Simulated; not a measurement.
# GeOs4: from a guess to a relaxed structure, part 2 of 2

The task: take a trial cell of GeOs4 to zero force and stress.

DFT PBE, scalar-relativistic, plane waves, PAW. The steps go on from the part before.

## (4) Spin check on a coarse mesh

input.yaml reads:

```yaml
crystal:
  lattice:
    - [4.7075669965, 0.0, 0.0]
    - [0.0, 4.7075669965, 0.0]
    - [0.0, 0.0, 4.7075669965]
  atoms:
    - { symbol: Ge, position: [0.0, 0.0, 0.0] }
    - { symbol: Os, position: [0.5, 0.5, 0.5], spin: 1.0 }
    - { symbol: Os, position: [0.0, 0.5, 0.5], spin: 1.0 }
    - { symbol: Os, position: [0.5, 0.0, 0.5], spin: 1.0 }
    - { symbol: Os, position: [0.5, 0.5, 0.0], spin: 1.0 }
basis:
  ecutwfc: 420
kpoints:
  mp_grid: { grid: [4, 4, 4] }
hamiltonian:
  xc: pbe
scf:
  occupations: { method: gaussian, width: 0.1 }
  lower_state_search: "off"
output:
  forces: true
  stress: true
  eigenvalues: true
  populations: true
magnetization:
  spin_polarized: true
```

Run with:

```
dft run input.yaml --threads 1 --pin off --max-ram 2560MiB --backend cpu --events-out ev --progress --plain --runs-dir out
```

The program printed (excerpt; [...] marks lines left out):

```text
[...]
SCF converged after 18 iterations
Magnetization: -0.0000 μB (39.0000 up, 39.0000 down)
Absolute magnetization: 0.0000 μB (∫|ρ↑−ρ↓|, with the PAW one-centre terms)
Spin contamination: 0.0000 ħ² per cell (⟨S²⟩ above its minimum at these occupations)
[...]
        0.000000       0.255681       0.000000
        0.000000       0.000000       0.255681
  P = ⅓ Tr σ = 0.2557 GPa (2.557 kbar)
--- Band table (eV; the first three rows and the last of 20) ---
[...]
--- Löwdin populations: 5 sites ---
  site symbol       q [e]    m [muB]
     0     Ge     14.1775    -0.0000
     1     Os     15.8528    -0.0000
     2     Os     15.8227     0.0000
     3     Os     15.8227     0.0000
     4     Os     15.8227     0.0000
  spilling = 0.006431 (of n_electrons = 78.000000)
```

Wall time 10 s (1 thread of Arm Neoverse V2, shared host); peak memory 0.4 GiB.

By site:

```
atom  Löwdin electrons
 Ge1             14.18
 Os2             15.85
 Os3             15.82
 Os4             15.82
 Os5             15.82
```

The Löwdin counts miss 0.50 of the 78 electrons, which the atomic orbitals do not span, so they are no charges.

The same cell is solved with trial moments on Os. The largest site moment that stays is 0.00 μB and the cell's total 0.00 μB. The workflow keeps spin only above 0.25 μB on a site, so the next run goes without spin.

## (5) Full relaxation

The end of the coarse run is made exact in the group found at a tolerance of 0.06 Å and reduced to its primitive cell.

input.yaml reads:

```yaml
crystal:
  lattice:
    - [4.7075669965, 0.0, 0.0]
    - [0.0, 4.7075669965, 0.0]
    - [0.0, 0.0, 4.7075669965]
  atoms:
    - { symbol: Ge, position: [0.0, 0.0, 0.0] }
    - { symbol: Os, position: [0.5, 0.5, 0.5] }
    - { symbol: Os, position: [0.0, 0.5, 0.5] }
    - { symbol: Os, position: [0.5, 0.0, 0.5] }
    - { symbol: Os, position: [0.5, 0.5, 0.0] }
basis:
  ecutwfc: 420
kpoints:
  mp_grid: { grid: [8, 8, 8] }
hamiltonian:
  xc: pbe
scf:
  occupations: { method: gaussian, width: 0.1 }
output:
  forces: true
  stress: true
  eigenvalues: true
relax:
  adjacent_minimum: "off"
  f_tol: 0.01
  max_steps: 80
  cell: { stress_tol: 0.05 }
```

Run with:

```
dft run input.yaml --threads 1 --pin off --max-ram 2560MiB --backend cpu --events-out ev --progress --plain --runs-dir out
```

The program printed (excerpt; [...] marks lines left out):

```text
Warning: RAYON_NUM_THREADS=1 ignored (pool sized by the plan → 1); use --threads N
[...]
Pseudopotentials: kind: paw
Pseudopotential: Ge, paw, valence charge 14, recommended cutoff 420 eV (normal), Ge.paw
Pseudopotential: Os, paw, valence charge 16, recommended cutoff 420 eV (normal), Os.paw
Functional definition: PBE
[...]
Crystal: 5 atoms, lattice volume = 104.325 Å³
[...]
  cell:  # Å, volume = 104.4984 Å³
    - [4.710169161873641, 3.209883240645393e-35, 4.81482486096809e-35]
    - [-8.827178911774831e-35, 4.710169161873641, 0.0]
    - [4.81482486096809e-35, 0.0, 4.710169161873641]
  atoms:
    - { symbol: Ge, position: [-6.6054809072179525e-37, -1.3583851857434406e-37, -1.1186701529144806e-37] }
    - { symbol: Os, position: [0.5, 0.5, 0.5] }
    - { symbol: Os, position: [-2.3438803182932025e-37, 0.5, 0.5] }
    - { symbol: Os, position: [0.5, 1.0387651419725278e-37, 0.5] }
    - { symbol: Os, position: [0.5, 0.5, -5.859700801128266e-38] }
```

Run time: 31 s. Hardware: 1 thread of Arm Neoverse V2, shared host; peak memory 0.44 GiB.

Step by step:

```csv
step,energy from step 1 (eV/cell),largest force component (eV/Å),pressure (GPa),volume (Å³)
1,0.0000,0.0000,0.26,104.33
2,0.0000,0.0000,-0.21,104.63
3,-0.0001,0.0000,0.00,104.50
4,-0.0001,0.0000,0.00,104.50
```

Step 1 is the start. Step 4 repeats the geometry before it on a plane-wave basis chosen anew for that cell, so its energy need not be comparable with the rows above.

|  | before | after | change |
| --- | --- | --- | --- |
| a (Å) | 4.708 | 4.710 | +0.1 % |
| b (Å) | 4.708 | 4.710 | +0.1 % |
| c (Å) | 4.708 | 4.710 | +0.1 % |
| volume (Å³/atom) | 20.87 | 20.90 | +0.2 % |
| shortest distance (Å) | 2.354 | 2.355 | +0.1 % |
| space group (0.01 Å) | Pm-3m | Pm-3m | same |

Forces and stress were held to the start's 48 operations: a distortion of lower symmetry was not tested.

## (6) What came out

What follows sums up all 2 parts. Changes of volume or cell count from the first structure of part 1.

| quantity | value |
| --- | --- |
| symmetry at the end (tolerance 0.05 Å) | space group Pm-3m (No. 221) |
| conventional cell | a = 4.710 Å, b = 4.710 Å, c = 4.710 Å, α = 90.00°, β = 90.00°, γ = 90.00° |
| volume | 20.90 Å³/atom |
| energy over the elements | +2.25 eV/atom |
| gap on the mesh | none (metal) |

In words: The space group Pm-3m (No. 221) is kept, and the volume per atom grows by 42.0 % from the first guess. The formation energy is positive, so the separate elements lie lower. No finished test with a distortion of lower symmetry is shown, so the end may be a saddle point. Spin-orbit coupling is left out for Os. Other magnetic orders were not searched.
